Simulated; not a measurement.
# LaSi2Ir2: the cost of one run

Method: DFT PBE, scalar-relativistic, plane waves, PAW.

### Step 1. The starting structure

The structure is tetragonal, space group P4/nmm (No. 129). Conventional cell: a = 4.208 Å, b = 4.208 Å, c = 9.957 Å, α = 90.00°, β = 90.00°, γ = 90.00°. La (site symmetry 4mm) is surrounded by 8 Ir at 3.20 to 3.31 Å and 8 Si at 3.21 to 3.24 Å. Si (site symmetry 4mm) has 5 Ir at 2.45 to 2.46 Å and 4 La at 3.24 Å as nearest neighbours. Si (site symmetry -4m2) is surrounded by 4 Ir at 2.45 Å and 4 La at 3.21 Å. Ir (site symmetry 4mm) is surrounded by 5 Si at 2.45 Å. Around Ir (site symmetry -4m2) lie 4 Si at 2.46 Å.

As a file:

```cif
data_structure
_symmetry_space_group_name_H-M 'P 1'
_symmetry_Int_Tables_number 1
_cell_length_a 4.2075
_cell_length_b 4.2075
_cell_length_c 9.9570
_cell_angle_alpha 90.000
_cell_angle_beta 90.000
_cell_angle_gamma 90.000
_cell_volume 176.27
loop_
_atom_site_label
_atom_site_type_symbol
_atom_site_fract_x
_atom_site_fract_y
_atom_site_fract_z
_atom_site_occupancy
La1 La 0.00000 0.50000 0.25644 1
La2 La 0.50000 0.00000 0.74356 1
Si1 Si 0.50000 0.00000 0.12749 1
Si2 Si 0.00000 0.50000 0.87251 1
Si3 Si 0.50000 0.50000 0.50000 1
Si4 Si 0.00000 0.00000 0.50000 1
Ir1 Ir 0.50000 0.00000 0.37373 1
Ir2 Ir 0.00000 0.50000 0.62627 1
Ir3 Ir 0.50000 0.50000 0.00000 1
Ir4 Ir 0.00000 0.00000 0.00000 1
```

The structure rests on an entry of the Materials Project (structure only); cell or positions may have been set otherwise for this series.

### Step 2. Relaxing cell and atoms: LaSi2Ir2, no spin

File input.yaml:

```yaml
crystal:
  lattice:
    - [4.207525205, 0.0, 0.0]
    - [0.0, 4.207525205, 0.0]
    - [0.0, 0.0, 9.95695143]
  atoms:
    - { symbol: La, position: [0.0, 0.5, 0.25644064] }
    - { symbol: La, position: [0.5, 0.0, 0.74355936] }
    - { symbol: Si, position: [0.5, 0.0, 0.12748989] }
    - { symbol: Si, position: [0.0, 0.5, 0.87251011] }
    - { symbol: Si, position: [0.5, 0.5, 0.5] }
    - { symbol: Si, position: [0.0, 0.0, 0.5] }
    - { symbol: Ir, position: [0.5, 0.0, 0.37372892] }
    - { symbol: Ir, position: [0.0, 0.5, 0.62627108] }
    - { symbol: Ir, position: [0.5, 0.5, 0.0] }
    - { symbol: Ir, position: [0.0, 0.0, 0.0] }
scf:
  occupations: { method: gaussian, width: 0.05 }
output:
  forces: true
  stress: true
  eigenvalues: true
  dos: { method: tetrahedron, nscf_kmesh: { grid: [24, 24, 10] }, de: 0.02 }
  write_density: true
  write_potential: true
  elf: true
  volumetric_format: npy
kpoints:
  mp_grid: { grid: [10, 10, 6] }
hamiltonian:
  xc: pbe
relax:
  f_tol: 0.005
  max_steps: 60
  cell: { stress_tol: 0.03 }
```

Launch:

```bash
dft run input.yaml --threads 4 --pin off --max-ram 8192MiB --backend cpu --events-out ev --progress --plain --runs-dir out
```

**Question.** How long does this run take on 4 threads of Arm Neoverse V1, shared host, and how much memory does it need?

About 3.6 min, with a peak of 2.9 GiB.
